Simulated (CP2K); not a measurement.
**BSi2H4F (SMILES FB1[SiH2][SiH2]1): GFN2-xTB**

Aim: the vertical ionisation energy of BSi2H4F at GFN2-xTB, from 2 runs. 

The calculation is run with CP2K 2026.2.

1 further run of the same task is left out (set aside as unsound or not needed).

## (1) The system as given

BSi2H4F has 8 atoms, charge 0, and is taken as a singlet. As SMILES, `FB1[SiH2][SiH2]1`. Geometry: a rough force-field guess.

Bond lengths: F1–B2 1.500 Å, B2–Si3 2.042 Å, B2–Si4 1.961 Å, Si3–Si4 2.033 Å, Si3–H5 1.488 Å, Si3–H6 1.466 Å, Si4–H7 1.449 Å, Si4–H8 1.494 Å. Some angles: F1–B2–Si3 150.9°, F1–B2–Si4 148.0°, Si3–B2–Si4 61.0°, B2–Si3–Si4 57.5°, B2–Si4–Si3 61.5°, B2–Si3–H5 109.3°, B2–Si3–H6 110.5°, Si4–Si3–H5 115.5°, Si4–Si3–H6 120.6°, B2–Si4–H7 114.1°.

## (2) Energy and forces at GFN2-xTB

molecule.pdb

```
HETATM    1 F    MOL A   1       1.947  -0.696   1.761  1.00  0.00           F
HETATM    2 B    MOL A   1       0.863  -0.305   0.800  1.00  0.00           B
HETATM    3 Si   MOL A   1      -0.226   1.118  -0.180  1.00  0.00          SI
HETATM    4 Si   MOL A   1      -0.477  -0.871  -0.515  1.00  0.00          SI
HETATM    5 H    MOL A   1       0.651   1.825  -1.152  1.00  0.00           H
HETATM    6 H    MOL A   1      -1.097   1.833   0.757  1.00  0.00           H
HETATM    7 H    MOL A   1       0.082  -1.481  -1.705  1.00  0.00           H
HETATM    8 H    MOL A   1      -1.652  -1.481   0.178  1.00  0.00           H
END
```

calc.inp

```
&GLOBAL
  PROJECT calc
  RUN_TYPE ENERGY_FORCE
  PRINT_LEVEL MEDIUM
&END GLOBAL

&FORCE_EVAL
  METHOD Quickstep
  &DFT
    &QS
      METHOD XTB
      EPS_DEFAULT 1.0E-10
      &XTB
        GFN_TYPE TBLITE
        &TBLITE
          METHOD GFN2
        &END TBLITE
        CHECK_ATOMIC_CHARGES F
      &END XTB
    &END QS
    &POISSON
      PERIODIC NONE
      POISSON_SOLVER ANALYTIC
    &END POISSON
    ! self-consistent field
    &SCF
      SCF_GUESS ATOMIC
      EPS_SCF 1.0E-07
      MAX_SCF 150
      ADDED_MOS 4
      &DIAGONALIZATION
        ALGORITHM STANDARD
      &END DIAGONALIZATION
      &MIXING
        METHOD DIRECT_P_MIXING
        ALPHA 0.4
      &END MIXING
      &SMEAR ON
        METHOD FERMI_DIRAC
        ELECTRONIC_TEMPERATURE [K] 300
      &END SMEAR
    &END SCF
    ! extra output
    &PRINT
      &MOMENTS
        PERIODIC F
        REFERENCE COM
        MAX_MOMENT 1
      &END MOMENTS
      &MO ON
        ENERGIES T
        OCCUPATION_NUMBERS T
        NDIGITS 6
        &EACH
          QS_SCF 0
        &END EACH
        ADD_LAST NUMERIC
      &END MO
      &HIRSHFELD OFF
      &END HIRSHFELD
    &END PRINT
  &END DFT
  ! structure
  &SUBSYS
    ! vacuum box
    &CELL
      ABC 13.6 13.3 13.5
      PERIODIC NONE
    &END CELL
    &TOPOLOGY
      COORD_FILE_NAME molecule.pdb
      COORD_FILE_FORMAT PDB
      CONN_FILE_FORMAT OFF
      &CENTER_COORDINATES
      &END CENTER_COORDINATES
    &END TOPOLOGY
  &END SUBSYS
  ! extra output
  &PRINT
    &FORCES ON
    &END FORCES
  &END PRINT
&END FORCE_EVAL
```

Run with:

```bash
$ OMP_NUM_THREADS=1 cp2k.psmp -i calc.inp > calc.out 2>&1
```

Output:

```text
CP2K| version string:                                       CP2K version 2026.2
[...]
 GLOBAL| Method name                                                        CP2K
[...]
 GLOBAL| Run type                                                   ENERGY_FORCE
[...]
                             - Atoms:                                          8
[...]
                             - Spherical basis functions:                     30
[...]
 Number of electrons:                                                         22
[...]
  *** SCF run converged in    20 steps ***
[...]
  Fermi energy:                                                -0.31187976867096
[...]
 TB_DIPOLE| Moment [Debye]         -1.81390474       0.78654395      -1.68736902
 TB_DIPOLE| Derivative [a.u.]       0.00000000       0.00000000       0.00000000
[...]
 ENERGY| Total FORCE_EVAL ( QS ) energy [hartree]            -11.320923989023493
 FORCES| Atomic forces [hartree/bohr]
 FORCES|   Atom     x               y               z               |f|
 FORCES|      1 -4.96064826E-02  1.83619300E-02 -4.37353666E-02   6.86348737E-02
 FORCES|      2  4.33391991E-02 -8.06555491E-03  3.65495603E-02   5.72643843E-02
 FORCES|      3  4.29378616E-02  1.74895989E-01  4.00557685E-02   1.84490464E-01
 FORCES|      4 -2.67815505E-02 -1.88108179E-01 -1.50316538E-02   1.90598765E-01
 FORCES|      5 -9.34371065E-03  2.85271091E-03  5.62686588E-03   1.12740635E-02
 FORCES|      6 -3.03298899E-04  4.76810208E-03 -6.86068129E-03   8.36036694E-03
 FORCES|      7 -4.81217309E-03 -4.61433039E-03 -5.88019561E-03   8.88964315E-03
 FORCES|      8  4.57015510E-03 -9.06669767E-05 -1.07242972E-02   1.16578338E-02
 FORCES| Sum     4.33680869E-18 -2.40963933E-17 -4.51028104E-17
 FORCES| Total atomic force                                       5.13196608E-17
[...]
```

Run time: 1.1 s. Hardware: 1 thread of Intel Xeon Platinum 8259CL at 2.50GHz (Skylake/Cascade Lake), shared host; peak memory 0.19 GiB.

## (3) The doublet cation, same level

molecule.pdb is that of step 2.

gas.inp

```
&FORCE_EVAL
    METHOD QS
    &DFT
        CHARGE 1
        MULTIPLICITY 2
        UKS T
        # Quickstep
        &QS
            METHOD XTB
            EPS_DEFAULT 1.0E-10
            &XTB
                GFN_TYPE TBLITE
                &TBLITE
                    METHOD GFN2
                &END TBLITE
                CHECK_ATOMIC_CHARGES F
            &END XTB
        &END QS
        # isolated system
        &POISSON
            PERIODIC NONE
            POISSON_SOLVER ANALYTIC
        &END POISSON
        # SCF settings
        &SCF
            SCF_GUESS ATOMIC
            EPS_SCF 1.0E-07
            MAX_SCF 150
            ADDED_MOS 8
            &DIAGONALIZATION
                ALGORITHM STANDARD
            &END DIAGONALIZATION
            &MIXING
                METHOD DIRECT_P_MIXING
                ALPHA 0.4
            &END MIXING
        &END SCF
        # extra output
        &PRINT
            &MOMENTS
                PERIODIC F
                REFERENCE COM
                MAX_MOMENT 1
            &END MOMENTS
            &MO ON
                ENERGIES T
                OCCUPATION_NUMBERS T
                NDIGITS 6
                &EACH
                    QS_SCF 0
                &END EACH
                ADD_LAST NUMERIC
            &END MO
            &HIRSHFELD OFF
            &END HIRSHFELD
        &END PRINT
    &END DFT
    # structure
    &SUBSYS
        # vacuum box
        &CELL
            ABC [angstrom] 13.6 13.3 13.5
            PERIODIC NONE
        &END CELL
        &TOPOLOGY
            COORD_FILE_NAME molecule.pdb
            COORD_FILE_FORMAT PDB
            CONN_FILE_FORMAT OFF
            &CENTER_COORDINATES
            &END CENTER_COORDINATES
        &END TOPOLOGY
    &END SUBSYS
    &PRINT
        &FORCES ON
        &END FORCES
    &END PRINT
&END FORCE_EVAL

&GLOBAL
    PROJECT_NAME gas
    RUN_TYPE ENERGY_FORCE
    PRINT_LEVEL MEDIUM
&END GLOBAL
```

Run with:

```bash
$ OMP_NUM_THREADS=1 cp2k.psmp -i gas.inp -o gas.out
```

Output:

```text
CP2K| version string:                                       CP2K version 2026.2
[...]
 GLOBAL| Method name                                                        CP2K
[...]
 GLOBAL| Run type                                                   ENERGY_FORCE
[...]
                             - Atoms:                                          8
[...]
                             - Spherical basis functions:                     30
[...]
 Number of electrons:                                                         11
[...]
  *** SCF run converged in    30 steps ***
[...]
  Fermi energy:                                                -0.56076650420307
[...]
 TB_DIPOLE| Moment [Debye]         -3.13885879       1.19362063      -2.83730866
 TB_DIPOLE| Derivative [a.u.]       0.00000000       0.00000000       0.00000000
[...]
 ENERGY| Total FORCE_EVAL ( QS ) energy [hartree]            -10.875098518822991
 FORCES| Atomic forces [hartree/bohr]
 FORCES|   Atom     x               y               z               |f|
 FORCES|      1 -7.41889625E-02  3.05438616E-02 -6.56534987E-02   1.03669241E-01
 FORCES|      2  9.46451676E-02 -4.09039257E-02  8.41155960E-02   1.33064918E-01
 FORCES|      3  1.55125086E-02  1.99139142E-01  1.43486296E-02   2.00257132E-01
 FORCES|      4 -4.60734741E-02 -1.89097649E-01 -3.34902983E-02   1.97489964E-01
 FORCES|      5 -3.54259695E-03  3.31772284E-03  9.47726910E-03   1.06478123E-02
 FORCES|      6  4.35461292E-03  5.04677196E-03 -6.49927000E-04   6.69738501E-03
 FORCES|      7  1.26287764E-03 -6.50657717E-03 -2.98770852E-03   7.27026882E-03
 FORCES|      8  8.02986675E-03 -1.53934656E-03 -5.16006216E-03   9.66822576E-03
 FORCES| Sum     3.46944695E-18  5.94142791E-17 -9.36750677E-17
 FORCES| Total atomic force                                       1.10982485E-16
[...]
```

It took 1.3 s on 1 thread of Intel Xeon Platinum 8259CL at 2.50GHz (Skylake/Cascade Lake), shared host; peak memory 0.19 GiB.

## (4) What came out

Level: GFN2-xTB.

| quantity | value |
| --- | --- |
| singlet BSi2H4F: total energy | -11.32092 Eh |
| singlet BSi2H4F: dipole moment (from atomic charges alone) | 2.60 D |
| singlet BSi2H4F: HOMO energy | -9.22 eV |
| singlet BSi2H4F: LUMO energy | -7.75 eV |
| singlet BSi2H4F: HOMO–LUMO gap | 1.47 eV |
| singlet BSi2H4F: largest force on an atom | 9.801 eV/Å |
| doublet cation: total energy | -10.87510 Eh |
| doublet cation: HOMO energy (highest over α and β) | -15.45 eV |
| doublet cation: LUMO energy (lowest over α and β) | -15.08 eV |
| doublet cation: largest force on an atom | 10.298 eV/Å |
| vertical ionisation energy (to the doublet cation) | 12.132 eV |

**Reading.** The vertical ionisation energy comes to 12.13 eV (280 kcal/mol). No empirical shift is applied, and without it xTB methods put this difference several eV too high. The dipole (singlet BSi2H4F) comes from point charges on the atoms alone, without atomic dipoles, so it is partial.
